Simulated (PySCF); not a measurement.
# C3N3Pm (Pm(CN)3): the cost of one run

Method: PBE0, Pm lcecp-1-SVP with ECP50, C def2-SVP, N def2-SVP; scalar-relativistic core potentials, no spin–orbit coupling; program: PySCF 2.14.0.

1 further run of the same task is left out (for a known fault of the program).

## (1) Where the work starts

7 atoms, charge 0, spin multiplicity 1.

Bond lengths: Pm1–C2 2.498 Å, Pm1–C4 2.499 Å, Pm1–C6 2.499 Å, C2–N3 1.170 Å, C4–N5 1.170 Å, C6–N7 1.170 Å. Angles: C2–Pm1–C4 120.0°, C2–Pm1–C6 120.0°, C4–Pm1–C6 120.0°, Pm1–C2–N3 180.0°, Pm1–C4–N5 180.0°, Pm1–C6–N7 180.0°.

Coordinates:

```mol
C3N3Pm
  3D, bonds by distance, orders not assigned

  7  6  0  0  0  0  0  0  0  0999 V2000
    0.0000    0.0000    0.0000 Pm  0  0
    2.4985    0.0000    0.0000 C   0  0
    3.6685    0.0000    0.0000 N   0  0
   -1.2492    2.1638    0.0000 C   0  0
   -1.8342    3.1770    0.0000 N   0  0
   -1.2493   -2.1638    0.0000 C   0  0
   -1.8343   -3.1770    0.0000 N   0  0
  1  2  8  0
  1  4  8  0
  1  6  8  0
  2  3  8  0
  4  5  8  0
  6  7  8  0
M  END
```

Formal oxidation states: Pm +3. Each metal's 4 4f electrons lie in its core potential, so multiplicities, spins and levels count the valence alone.

## (2) SCF at the start, singlet

run.py (the lines that set the calculation)

```python
mol = gto.M(atom='''
Pm     0.00000     0.00000     0.00000
C      2.49850     0.00000     0.00000
N      3.66850     0.00000     0.00000
C     -1.24920     2.16380     0.00000
N     -1.83420     3.17700     0.00000
C     -1.24930    -2.16380     0.00000
N     -1.83430    -3.17700     0.00000''',
    basis={'Pm': 'lcecp-1-SVP', 'C': 'def2-SVP', 'N': 'def2-SVP'},
    ecp={'Pm': 'lcecp-1-SVP'},
    charge=0, spin=0)
mf = dft.RKS(mol, xc='PBE0')
mf.grids.atom_grid = (50, 194)  # f atoms: unpruned, at least (60, 302)
mf = mf.density_fit()  # fitting sets: Pm AutoAux, C def2-universal-JKFIT, N def2-universal-JKFIT
mf.conv_tol = 1e-08; mf.max_cycle = 55
mf.kernel(dm0)  # dm0: free metal ions and neutral atoms
```

Run with:

```console
$ OMP_NUM_THREADS=2 python run.py
```

**Question.** How long does this run take on 2 threads of Arm Neoverse V2, shared host, and how much memory does it need?

About 2.9 s, with a peak of 0.6 GiB.
